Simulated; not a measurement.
A first try at an atomisation energy of CH3BOS, SMILES SC1BO1, using the Python package of the program (0.2.0).

`run_tae.py`
```python
"""Atomisation energy of CH3BOS at the given geometry."""

from collections import Counter

import dft

BASIS_SET = "def2-SVP"
FUNCTIONAL = "r2scan"
VDW = "d4"


def energy_of(molecule, charge=0, unpaired=0):
    calc = (
        molecule.calculation()
        .basis(gaussian=BASIS_SET)
        .functional(FUNCTIONAL, dispersion=VDW)
    )
    if charge:
        calc = calc.charge(charge)
    if unpaired:
        calc = calc.spin("collinear", total=unpaired)
    report = calc.report
    if report["published_state_doubts"]:
        print("  doubts:", report["published_state_doubts"])
    return report["free_energy_ev"]


def main() -> None:
    molecule = (
        dft.Crystal.molecule()
        .atom("S", [-1.3317, 0.1607, -1.1211])
        .atom("C", [-0.3472, -0.0024, 0.3405])
        .atom("B", [1.0074, -0.6854, 0.0482])
        .atom("O", [-0.1088, -1.3079, 0.6563])
        .atom("H", [-0.9112, 1.509, -1.3634])
        .atom("H", [-0.4581, 0.6666, 1.2315])
        .atom("H", [2.211, -0.4086, 0.1623])
    )

    # Hund ground states
    unpaired = {"S": 2, "C": 2, "B": 1, "O": 2, "H": 1}
    counts = Counter(site.symbol for site in molecule.cartesian_sites)
    atom_energy = {s: energy_of(dft.Crystal.molecule().atom(s, (0, 0, 0)), 0, unpaired[s]) for s in counts}
    whole = energy_of(molecule, 0, 0)
    for s, e in atom_energy.items():
        print(f"{s:2s} x{counts[s]}  {e:14.5f} eV")
    print(f"CH3BOS: {whole:.5f} eV")
    split = sum(counts[s] * e for s, e in atom_energy.items()) - whole
    print(f"atomisation energy (no zero-point term): {split:.3f} eV, {split / sum(counts.values()):.3f} eV an atom")


if __name__ == "__main__":
    main()
```

```console
$ python run_tae.py
Traceback (most recent call last):
  File "run_tae.py", line 53, in <module>
    main()
    ~~~~^^
  File "run_tae.py", line 43, in main
    atom_energy = {s: energy_of(dft.Crystal.molecule().atom(s, (0, 0, 0)), 0, unpaired[s]) for s in counts}
                      ~~~~~~~~~^^^^^^^^^^^^^^^^^^^^^^^^^^^^^^^^^^^^^^^^^^^^^^^^^^^^^^^^^^^^^^
  File "run_tae.py", line 22, in energy_of
    report = calc.report
             ^^^^^^^^^^^
AttributeError: 'Calculation' object has no attribute 'report'
```

Why does it end like this?

The fault: the calculation is never run. Mended:

`run_tae.py`
```python
"""Atomisation energy of CH3BOS at the given geometry."""

from collections import Counter

import dft

BASIS_SET = "def2-SVP"
FUNCTIONAL = "r2scan"
VDW = "d4"


def energy_of(molecule, charge=0, unpaired=0):
    calc = (
        molecule.calculation()
        .basis(gaussian=BASIS_SET)
        .functional(FUNCTIONAL, dispersion=VDW)
    )
    if charge:
        calc = calc.charge(charge)
    if unpaired:
        calc = calc.spin("collinear", total=unpaired)
    report = calc.run(threads=1, pin="off").report
    if report["published_state_doubts"]:
        print("  doubts:", report["published_state_doubts"])
    return report["free_energy_ev"]


def main() -> None:
    molecule = (
        dft.Crystal.molecule()
        .atom("S", [-1.3317, 0.1607, -1.1211])
        .atom("C", [-0.3472, -0.0024, 0.3405])
        .atom("B", [1.0074, -0.6854, 0.0482])
        .atom("O", [-0.1088, -1.3079, 0.6563])
        .atom("H", [-0.9112, 1.509, -1.3634])
        .atom("H", [-0.4581, 0.6666, 1.2315])
        .atom("H", [2.211, -0.4086, 0.1623])
    )

    # Hund ground states
    unpaired = {"S": 2, "C": 2, "B": 1, "O": 2, "H": 1}
    counts = Counter(site.symbol for site in molecule.cartesian_sites)
    atom_energy = {s: energy_of(dft.Crystal.molecule().atom(s, (0, 0, 0)), 0, unpaired[s]) for s in counts}
    whole = energy_of(molecule, 0, 0)
    for s, e in atom_energy.items():
        print(f"{s:2s} x{counts[s]}  {e:14.5f} eV")
    print(f"CH3BOS: {whole:.5f} eV")
    split = sum(counts[s] * e for s, e in atom_energy.items()) - whole
    print(f"atomisation energy (no zero-point term): {split:.3f} eV, {split / sum(counts.values()):.3f} eV an atom")


if __name__ == "__main__":
    main()
```

After the fix:

```console
$ python run_tae.py
S  x1    -10828.75057 eV
C  x1     -1028.24726 eV
B  x1      -669.59003 eV
O  x1     -2039.86316 eV
H  x3       -13.58417 eV
CH3BOS: -14633.68355 eV
atomisation energy (no zero-point term): 26.480 eV, 3.783 eV an atom
```

Caveats:
- Total energies depend on the basis set; only differences at equal settings carry meaning.
- The geometry is a force-field or estimated start, not a minimum of this method, and the basis set is short of its limit. All parts are taken at fixed geometry, without zero-point energy.
- Timing: 7.2 s on 1 thread of Arm Neoverse V1, on a shared host, peak memory 0.18 GiB.
